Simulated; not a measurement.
# NaAu: one candidate structure, part 3 of 3

Aim: relax NaAu from this start, GeS type (Pnma, No. 62), and see where it ends.

DFT PBE, scalar-relativistic, plane waves, PAW.

### Step 4. Relaxing cell and atoms

Input file input.yaml:

```yaml
crystal:
  lattice:
    - [2.0337688719, -5.3423003011, 0.0]
    - [2.0337688719, 5.3423003011, 0.0]
    - [0.0, 0.0, 4.5710276637]
  atoms:
    - { symbol: Na, position: [0.8581852621, 0.1418147379, 0.75] }
    - { symbol: Na, position: [0.1418147379, 0.8581852621, 0.25] }
    - { symbol: Au, position: [0.5760716629, 0.4239283371, 0.75] }
    - { symbol: Au, position: [0.4239283371, 0.5760716629, 0.25] }
basis:
  ecutwfc: 420
kpoints:
  mp_grid: { grid: [12, 12, 10] }
hamiltonian:
  xc: pbe
scf:
  occupations: { method: gaussian, width: 0.1 }
output:
  forces: true
  stress: true
  eigenvalues: true
relax:
  adjacent_minimum: "off"
  f_tol: 0.01
  max_steps: 80
  cell: { stress_tol: 0.05 }
```

Command:

```
> dft run input.yaml --threads 1 --pin off --max-ram 2560MiB --backend cpu --events-out ev --progress --plain --runs-dir out
```

Standard output:

```text
Warning: RAYON_NUM_THREADS=1 ignored (pool sized by the plan → 1); use --threads N
Engine: dft, aarch64-unknown-linux-gnu
Pseudopotentials: kind: paw
Pseudopotential: Na, paw, valence charge 9, recommended cutoff 420 eV (normal), Na.paw
Pseudopotential: Au, paw, valence charge 19, recommended cutoff 420 eV (normal), Au.paw
Functional definition: PBE
  parameter kappa = 0.804
  parameter beta = 0.06672455060314922
  exchange = pbe_x(kappa = kappa, mu = beta*pi^2/3)
  correlation = pbe_c(beta = beta)
Crystal: 4 atoms, lattice volume = 99.328 Å³
Basis set: ecut = 420 eV, 1969 PW (Γ), exchange–correlation on 80×80×64 points (8 copies of the dense FFT grid, shifted against one another)
Bands: 34, of which v1, the nominal top of the filled ones, is band 28 counted from 1 (27 counted from 0)
Symmetry: 8 space group operations
Space group: Cmcm (ITA 63), of the structure as read, at distance tolerance 4.6e-5 Å
k-points: 258 of 1440
Non-local potential: Na, projectors of the file, l = 0: 3, l = 1: 2, l = 2: 1
Non-local potential: Au, projectors of the file, l = 0: 3, l = 1: 2, l = 2: 2, l = 3: 1
PAW form: soft (Blöchl's): semilocal exchange-correlation on the pseudo side does not see the compensation charge
PAW one-centre angular grid: Na, 110 points (default); XC on 64 Gauss nodes
PAW one-centre angular grid: Au, 590 points (default); XC on 64 Gauss nodes
Initial density: superposition of atomic densities (neutral atoms: chi_scale 0, normalization atom), corrected by the library's trained network
Initial wavefunctions: pseudopotential atomic-orbital guess
Functional: x = pbe(κ = 0.804, μ = 0.2195149727645171), c = pbe(β = 0.06672455060314922)
SCF iter   1: F=—  HF=-29272.513592 eV  |F-HF|=—  |Δ(HF+E_count)|=         —  Δρ=1.48e-3  dr2=2.17e-3  ethr=1.77e-3  ⟨swp⟩=5.9  Hψ=31261  notcnv=0  defer=9
preconditioner: auto → Kerker (q_TF=auto, 2.480 Å⁻¹)  [metal: Δε(μ)=0.019 eV  Ē_g=7.647 eV  σ=0.100 eV  W_gap=0.11  n_scr=26 (ndim 8)  ℏωp=18.3 eV  f_vac=0.072  D(μ)=0.64/eV (n_scr^D=0)]
SCF iter   2: F=—  HF=-29272.515698 eV  |F-HF|=—  |Δ(HF+E_count)|=   2.11e-3  Δρ=8.86e-4  dr2=8.18e-4  ethr=3.87e-6  ⟨swp⟩=2.0  Hψ=13752  notcnv=0  defer=9
SCF iter   3: F=—  HF=-29272.515959 eV  |F-HF|=—  |Δ(HF+E_count)|=   2.62e-4  Δρ=2.46e-4  dr2=1.29e-4  ethr=1.46e-6  ⟨swp⟩=2.5  Hψ=11395  notcnv=0  defer=9
SCF iter   4: F=—  HF=-29272.515981 eV  |F-HF|=—  |Δ(HF+E_count)|=   2.20e-5  Δρ=9.52e-5  dr2=1.15e-5  ethr=2.31e-7  ⟨swp⟩=2.0  Hψ=11465  notcnv=0  defer=9
SCF iter   5: F=—  HF=-29272.515978 eV  |F-HF|=—  |Δ(HF+E_count)|=   3.90e-6  Δρ=2.87e-5  dr2=1.04e-6  ethr=2.06e-8  ⟨swp⟩=2.1  Hψ=12594  notcnv=0  defer=9
SCF iter   6: F=—  HF=-29272.515978 eV  |F-HF|=—  |Δ(HF+E_count)|=   4.03e-7  Δρ=1.10e-5  dr2=2.25e-7  ethr=1.86e-9  ⟨swp⟩=2.0  Hψ=12982  notcnv=0  defer=9
SCF iter   7: F=-29272.515978 eV  HF=-29272.515978 eV  |F-HF|=6.92e-9  |Δ(HF+E_count)|=   5.38e-8  Δρ=4.26e-6  dr2=4.21e-8  ethr=1.79e-10  ⟨swp⟩=7.7  Hψ=32363  notcnv=0
SCF 1 converged in 7 iterations: F = -29272.515978 eV  dr2 = 4.21e-8
relax step   1: F+E_penalty+E_count = -29272.51597796 eV  Δ(F+E_penalty+E_count) = +0.000e0 eV  max|allowed force component| = 3.878e-2 eV/Å  Δτ_max = 0.0000 Å  P = +0.083 GPa  Ω = 99.328 Å³  (7 SCF iters, dr2 threshold 1.00e-7 eV, accepted)
Crystal: 4 atoms, lattice volume = 99.233 Å³
Initial density: handed on by an earlier stage of this run
Initial wavefunctions: those handed on with the density
iter 1 solved again at ethr=1.36e-5 eV; its pass at ethr=3.10e-3 eV (dr2=7.64e-3 eV) is discarded
SCF iter   1: F=—  HF=-29272.523576 eV  |F-HF|=—  |Δ(HF+E_count)|=         —  Δρ=2.49e-3  dr2=7.61e-3  ethr=1.36e-5  ⟨swp⟩=1.6  Hψ=40330  notcnv=0
preconditioner: auto → Kerker (q_TF=auto, 2.480 Å⁻¹)  [metal: Δε(μ)=0.021 eV  Ē_g=7.618 eV  σ=0.100 eV  W_gap=0.12  n_scr=26 (ndim 8)  ℏωp=18.3 eV  f_vac=0.071  D(μ)=0.66/eV (n_scr^D=0)]
SCF iter   2: F=—  HF=-29272.522052 eV  |F-HF|=—  |Δ(HF+E_count)|=   1.52e-3  Δρ=1.42e-3  dr2=2.82e-3  ethr=1.36e-5  ⟨swp⟩=1.0  Hψ=8772  notcnv=0
SCF iter   3: F=—  HF=-29272.521178 eV  |F-HF|=—  |Δ(HF+E_count)|=   8.74e-4  Δρ=2.17e-4  dr2=9.47e-5  ethr=5.04e-6  ⟨swp⟩=2.0  Hψ=13092  notcnv=0
SCF iter   4: F=—  HF=-29272.521135 eV  |F-HF|=—  |Δ(HF+E_count)|=   4.32e-5  Δρ=8.49e-5  dr2=1.89e-5  ethr=1.69e-7  ⟨swp⟩=2.7  Hψ=13543  notcnv=0
SCF iter   5: F=—  HF=-29272.521133 eV  |F-HF|=—  |Δ(HF+E_count)|=   2.14e-6  Δρ=4.08e-5  dr2=3.98e-6  ethr=3.38e-8  ⟨swp⟩=2.2  Hψ=12773  notcnv=0
SCF iter   6: F=—  HF=-29272.521134 eV  |F-HF|=—  |Δ(HF+E_count)|=   4.07e-7  Δρ=1.60e-5  dr2=4.16e-7  ethr=7.10e-9  ⟨swp⟩=2.0  Hψ=11542  notcnv=0
SCF iter   7: F=-29272.521134 eV  HF=-29272.521134 eV  |F-HF|=3.75e-8  |Δ(HF+E_count)|=   2.95e-7  Δρ=5.35e-6  dr2=5.16e-8  ethr=7.14e-10  ⟨swp⟩=5.3  Hψ=32106  notcnv=0
SCF 2 converged in 7 iterations: F = -29272.521134 eV  dr2 = 5.16e-8
relax step   2: F+E_penalty+E_count = -29272.52113391 eV  Δ(F+E_penalty+E_count) = -5.156e-3 eV  max|allowed force component| = 1.213e-2 eV/Å  Δτ_max = 0.0199 Å  P = -0.018 GPa  Ω = 99.233 Å³  energy of the carried Pulay correction = +1.243e-5 eV  (7 SCF iters, dr2 threshold 4.00e-7 eV, accepted)
Crystal: 4 atoms, lattice volume = 98.411 Å³
Basis set: ecut = 420 eV, 1939 PW (Γ), exchange–correlation on 80×80×64 points (8 copies of the dense FFT grid, shifted against one another)
iter 1 solved again at ethr=4.58e-5 eV; its pass at ethr=3.10e-3 eV (dr2=2.56e-2 eV) is discarded
SCF iter   1: F=—  HF=-29272.534185 eV  |F-HF|=—  |Δ(HF+E_count)|=         —  Δρ=4.44e-3  dr2=2.54e-2  ethr=4.58e-5  ⟨swp⟩=1.1  Hψ=40337  notcnv=0
preconditioner: auto → LDOS  [metal: Δε(μ)=0.057 eV  Ē_g=7.595 eV  σ=0.100 eV  W_gap=0.30  n_scr=26 (ndim 8)  ℏωp=18.3 eV  f_vac=0.068  D(μ)=0.84/eV (n_scr^D=2)  β→1.0]
SCF iter   2: F=—  HF=-29272.536831 eV  |F-HF|=—  |Δ(HF+E_count)|=   2.65e-3  Δρ=3.74e-3  dr2=3.90e-2  ethr=4.54e-5  ⟨swp⟩=2.3  Hψ=15456  notcnv=0
SCF iter   3: F=—  HF=-29272.526937 eV  |F-HF|=—  |Δ(HF+E_count)|=   9.89e-3  Δρ=3.80e-4  dr2=1.11e-4  ethr=4.54e-5  ⟨swp⟩=2.0  Hψ=12378  notcnv=0
SCF iter   4: F=—  HF=-29272.526872 eV  |F-HF|=—  |Δ(HF+E_count)|=   6.46e-5  Δρ=1.87e-4  dr2=3.53e-5  ethr=1.98e-7  ⟨swp⟩=2.0  Hψ=16058  notcnv=0
SCF iter   5: F=—  HF=-29272.526869 eV  |F-HF|=—  |Δ(HF+E_count)|=   3.43e-6  Δρ=6.24e-5  dr2=5.36e-6  ethr=6.31e-8  ⟨swp⟩=2.0  Hψ=12483  notcnv=0
SCF iter   6: F=—  HF=-29272.526869 eV  |F-HF|=—  |Δ(HF+E_count)|=   2.60e-7  Δρ=1.82e-5  dr2=5.17e-7  ethr=9.57e-9  ⟨swp⟩=2.0  Hψ=11206  notcnv=0
SCF iter   7: F=-29272.526869 eV  HF=-29272.526869 eV  |F-HF|=8.19e-10  |Δ(HF+E_count)|=   8.42e-8  Δρ=3.64e-6  dr2=1.81e-8  ethr=6.26e-10  ⟨swp⟩=6.6  Hψ=32281  notcnv=0
SCF 3 converged in 7 iterations: F = -29272.526869 eV  dr2 = 1.81e-8
relax step   3: F+E_penalty+E_count = -29272.52686870 eV  Δ(F+E_penalty+E_count) = -5.735e-3 eV  max|allowed force component| = 1.470e-2 eV/Å  Δτ_max = 0.0325 Å  P = -0.097 GPa  Ω = 98.411 Å³  energy of the carried Pulay correction = +1.198e-4 eV  (7 SCF iters, dr2 threshold 3.51e-7 eV, accepted)
[... 11 lines left out ...]
relax step   4: F+E_penalty+E_count = -29272.52778432 eV  Δ(F+E_penalty+E_count) = -9.156e-4 eV  max|allowed force component| = 4.298e-3 eV/Å  Δτ_max = 0.0007 Å  P = -0.042 GPa  Ω = 97.753 Å³  energy of the carried Pulay correction = +2.064e-4 eV  (6 SCF iters, dr2 threshold 1.01e-7 eV, accepted)
[... 11 lines left out ...]
relax step   5: F+E_penalty+E_count = -29272.52799384 eV  Δ(F+E_penalty+E_count) = -2.095e-4 eV  max|allowed force component| = 1.338e-3 eV/Å  Δτ_max = 0.0052 Å  P = +0.024 GPa  Ω = 97.293 Å³  energy of the carried Pulay correction = +2.673e-4 eV  (7 SCF iters, dr2 threshold 1.09e-8 eV, accepted)
[... 11 lines left out ...]
relax step   6: F+E_penalty+E_count = -29272.52809758 eV  Δ(F+E_penalty+E_count) = -1.037e-4 eV  max|allowed force component| = 2.290e-3 eV/Å  Δτ_max = 0.0021 Å  P = +0.003 GPa  Ω = 97.149 Å³  energy of the carried Pulay correction = +2.863e-4 eV  (6 SCF iters, dr2 threshold 1.56e-8 eV, accepted)
[... 12 lines left out ...]
relax step   7: F+E_penalty+E_count = -29272.52815184 eV  Δ(F+E_penalty+E_count) = -5.426e-5 eV  max|allowed force component| = 4.683e-4 eV/Å  Δτ_max = 0.0036 Å  P = +0.000 GPa  Ω = 97.033 Å³  energy of the carried Pulay correction = +3.018e-4 eV  (8 SCF iters, accepted)
Initial wavefunctions: pseudopotential atomic-orbital guess (no wavefunctions were taken with the density)
iter 1 solved again at ethr=2.53e-8 eV; its pass at ethr=3.10e-3 eV (dr2=1.42e-5 eV) is discarded
SCF iter   1: F=—  HF=-29272.526104 eV  |F-HF|=—  |Δ(HF+E_count)|=         —  Δρ=3.29e-4  dr2=3.66e-6  ethr=2.53e-8  ⟨swp⟩=3.6  Hψ=52693  notcnv=0
preconditioner: auto → LDOS  [metal: Δε(μ)=0.008 eV  Ē_g=7.674 eV  σ=0.100 eV  W_gap=0.04  n_scr=26 (ndim 8)  ℏωp=18.5 eV  f_vac=0.072  D(μ)=1.06/eV (n_scr^D=4)  β→1.0]
SCF iter   2: F=—  HF=-29272.527800 eV  |F-HF|=—  |Δ(HF+E_count)|=   1.70e-3  Δρ=2.57e-5  dr2=5.67e-7  ethr=6.53e-9  ⟨swp⟩=2.0  Hψ=13969  notcnv=0
SCF iter   3: F=—  HF=-29272.527800 eV  |F-HF|=—  |Δ(HF+E_count)|=   2.59e-7  Δρ=1.52e-5  dr2=2.07e-7  ethr=1.01e-9  ⟨swp⟩=2.2  Hψ=15346  notcnv=0
SCF iter   4: F=—  HF=-29272.527800 eV  |F-HF|=—  |Δ(HF+E_count)|=   1.41e-7  Δρ=2.77e-6  dr2=9.19e-9  ethr=3.70e-10  ⟨swp⟩=2.9  Hψ=15306  notcnv=0
SCF iter   5: F=—  HF=-29272.527800 eV  |F-HF|=—  |Δ(HF+E_count)|=   9.30e-9  Δρ=1.46e-6  dr2=1.46e-9  ethr=1.64e-11  ⟨swp⟩=2.0  Hψ=13948  notcnv=0
SCF iter   6: F=—  HF=-29272.527800 eV  |F-HF|=—  |Δ(HF+E_count)|=  6.66e-10  Δρ=2.21e-7  dr2=6.70e-11  ethr=2.61e-12  ⟨swp⟩=2.0  Hψ=13912  notcnv=0
SCF iter   7: F=-29272.527800 eV  HF=-29272.527800 eV  |F-HF|=3.64e-12  |Δ(HF+E_count)|=  1.27e-10  Δρ=5.74e-8  dr2=4.67e-12  ethr=1.00e-12  ⟨swp⟩=4.3  Hψ=27726  notcnv=0
SCF 8 converged in 7 iterations: F = -29272.527800 eV  dr2 = 4.67e-12
relax step   8: F+E_penalty+E_count = -29272.52780001 eV  Δ(F+E_penalty+E_count) = +3.518e-4 eV  max|allowed force component| = 5.227e-4 eV/Å  Δτ_max = 0.0000 Å  P = -0.001 GPa  Ω = 97.033 Å³  stress off target by 1.12e-2 GPa  SCF on the basis re-selected at this cell (its energy is not comparable with the rows above)  (7 SCF iters)
basis re-selected at this cell: Δ(F+E_penalty+E_count) = +3.518e-4 eV, ΔP = -0.001 GPa vs the last step (what re-selecting the basis moved, of the pressure what is left beyond the Pulay correction that the steps carried, after the strain that the cell walked since its last selection, with what the two solves' SCF thresholds leave and, on support functions, any second-order correction that the steps lacked; it is no measure of the basis error at this ecutwfc). This SCF's stress stands 1.12e-2 GPa from its target on what of the cell is left free (relax.cell.stress_tol is 5.00e-2 GPa) and its largest allowed force component is 5.23e-4 eV/Å (relax.f_tol is 1.00e-2 eV/Å): within both
SCF converged after 7 iterations
Free energy (F): -29272.527800 eV
Harris-Foulkes:  -29272.527800 eV  (|F-HF|=3.64e-12)
Internal energy: -29272.522503 eV  (E = F + TS)
E sigma→0 (E₀):  -29272.525151 eV
Entropy (-TS):   -0.005297 eV (-1.324 meV/atom)
Fermi energy:    7.896040 eV
--- Per-component energies (eV) ---
  E_band       = -1217.257952
  E_kinetic    = 1455.081599
  E_local      = -8052.073336  (includes V_loc(G=0)·N_el)
  E_nonlocal   = 376.673847
  E_hartree    = 3229.484297
  E_xc         = -534.172271
  E_vxc        = -650.454450  (∫ρ·V_xc dr)
  E_paw        = -19940.343565  (= ΣΔE_a)
  E_vpaw       = -805.457100  (= ΣTr[D̂ρ^β])
  E_aug_tail   = 0.002807  (compensation charges beyond the density's cutoff)
  E_ewald      = -5807.175881
  E_smearing   = -0.005297  (= −TS)
  E_closure    = 0.000000  (closes the sum)
  Σ components = -29272.527800   (vs F -29272.527800, Δ=0.00e0)
--- Forces (eV/Å), atoms counted from 1 ---
  atom   1  Na    -0.00000000     0.00052270     0.00000000
  atom   2  Na     0.00000000    -0.00052270    -0.00000000
  atom   3  Au    -0.00000000     0.00007053    -0.00000000
  atom   4  Au     0.00000000    -0.00007053     0.00000000
  max |Σ_I F_I| component: 3.47e-17 eV/Å
--- Stress (GPa, compression-positive) ---
        0.002030      -0.000000       0.000000
       -0.000000      -0.011222      -0.000000
        0.000000      -0.000000       0.007030
  P = ⅓ Tr σ = -0.0007 GPa (-0.007 kbar)
--- Band table (eV; the first three rows and the last of 258) ---
  k-point 0: bands = ["-96.7381", "-96.7327", "-48.2577", "-48.2131", "-48.1740", "-48.1644", "-48.1505", "-48.1380", "-43.8946", "-43.8931", "-15.8272", "-15.8226", "-15.8177", "-15.8112", "-15.8089", "-15.8074", "2.0929", "3.6791", "3.7055", "3.9593", "4.3450", "4.6109", "4.6877", "4.9916", "5.1255", "5.3585", "5.4585", "7.8330", "9.2475", "10.2334", "13.4330", "14.2154", "15.9982", "16.3886"]
  k-point 1: bands = ["-96.7380", "-96.7328", "-48.2570", "-48.2148", "-48.1734", "-48.1640", "-48.1502", "-48.1383", "-43.8946", "-43.8932", "-15.8268", "-15.8227", "-15.8176", "-15.8114", "-15.8092", "-15.8079", "2.1709", "3.5606", "3.8705", "3.9698", "4.3363", "4.5957", "4.6609", "4.9880", "5.0166", "5.3663", "5.5462", "7.7272", "9.3095", "9.9483", "13.9787", "14.3016", "15.2744", "15.4795"]
  k-point 2: bands = ["-96.7376", "-96.7332", "-48.2549", "-48.2196", "-48.1716", "-48.1631", "-48.1493", "-48.1392", "-43.8945", "-43.8933", "-15.8258", "-15.8228", "-15.8172", "-15.8119", "-15.8099", "-15.8094", "2.3997", "3.4897", "3.9946", "4.0691", "4.3190", "4.5483", "4.5925", "4.7508", "5.0813", "5.3802", "5.6484", "7.3273", "9.4885", "9.6280", "14.1936", "14.3361", "14.5518", "15.2899"]
  k-point 257: bands = ["-96.7354", "-96.7354", "-48.2404", "-48.2404", "-48.1643", "-48.1643", "-48.1443", "-48.1443", "-43.8938", "-43.8938", "-15.8295", "-15.8295", "-15.8146", "-15.8146", "-15.8071", "-15.8071", "3.4098", "3.4098", "4.2375", "4.2375", "4.3842", "4.3842", "4.6248", "4.6248", "5.2826", "5.2826", "6.0855", "6.0855", "7.7723", "7.7723", "15.7114", "15.7114", "16.7743", "16.7743"]
--- Relaxed structure (7 steps of the walk, 7 accepted, 1 SCFs on fresh bases) ---
  F+E_penalty+E_count = -29272.52780001 eV   max|allowed force component| = 5.227e-4 eV/Å   (the final SCF, on the basis selected at the relaxed cell)
  cell:  # Å, volume = 97.0333 Å³
    - [1.9080231722652805, -5.475680823697026, -1.382866279208328e-32]
    - [1.9080231722652805, 5.475680823697026, 6.555064924141451e-33]
    - [-6.65320849826475e-33, 8.720455424511298e-33, 4.643751163989477]
  atoms:
    - { symbol: Na, position: [0.8523309617316435, 0.14766903826835637, 0.7499999999999999] }
    - { symbol: Na, position: [0.14766903826835637, 0.8523309617316435, 0.24999999999999997] }
    - { symbol: Au, position: [0.573956650335583, 0.4260433496644169, 0.7499999999999999] }
    - { symbol: Au, position: [0.4260433496644169, 0.573956650335583, 0.24999999999999997] }
```

Run time: 5 min. Hardware: 1 thread of Arm Neoverse V2, shared host; peak memory 0.82 GiB.

The steps of the relaxation:

| step | energy from step 1 (eV/cell) | largest force component (eV/Å) | pressure (GPa) | volume (Å³) |
| --- | --- | --- | --- | --- |
| 1 | 0.0000 | 0.0388 | 0.08 | 99.33 |
| 2 | -0.0052 | 0.0121 | -0.02 | 99.23 |
| 3 | -0.0109 | 0.0147 | -0.10 | 98.41 |
| 4 | -0.0118 | 0.0043 | -0.04 | 97.75 |
| 5 | -0.0120 | 0.0013 | 0.02 | 97.29 |
| 6 | -0.0121 | 0.0023 | 0.00 | 97.15 |
| 7 | -0.0122 | 0.0005 | 0.00 | 97.03 |
| 8 | -0.0118 | 0.0005 | 0.00 | 97.03 |

Step 1 is the start. Step 8 repeats the geometry before it on a plane-wave basis chosen anew for that cell, so its energy need not be comparable with the rows above.

Lengths and angles in the start's conventional setting:

|  | before | after | change |
| --- | --- | --- | --- |
| a (Å) | 4.068 | 3.816 | -6.2 % |
| b (Å) | 10.685 | 10.951 | +2.5 % |
| c (Å) | 4.571 | 4.644 | +1.6 % |
| volume (Å³/atom) | 24.83 | 24.26 | -2.3 % |
| shortest distance (Å) | 2.805 | 2.831 | +0.9 % |
| space group (0.01 Å) | Cmcm | Cmcm | same |

Forces and stress were held to the start's 8 operations: a distortion of lower symmetry was not tested.

### Step 5. Results

The summary covers parts 1 to 3. Changes of volume or cell count from the first structure of part 1.

Formation energies count from the elements, computed with the same settings in runs not shown here.

| quantity | value |
| --- | --- |
| cell (conventional) | a = 3.816 Å, b = 10.951 Å, c = 4.644 Å, α = 90.00°, β = 90.00°, γ = 90.00° |
| space group | Cmcm (No. 63) |
| volume | 24.26 Å³/atom |
| gap on the mesh | none (metal) |
| formation energy from the elements | -0.260 eV/atom |

**Reading.** The structure ended in another space group than at the start: Pnma to Cmcm. With -0.26 eV/atom it lies under the elements, which doesn't yet make it stable against other compounds of them. Spin-orbit coupling is left out for Au.
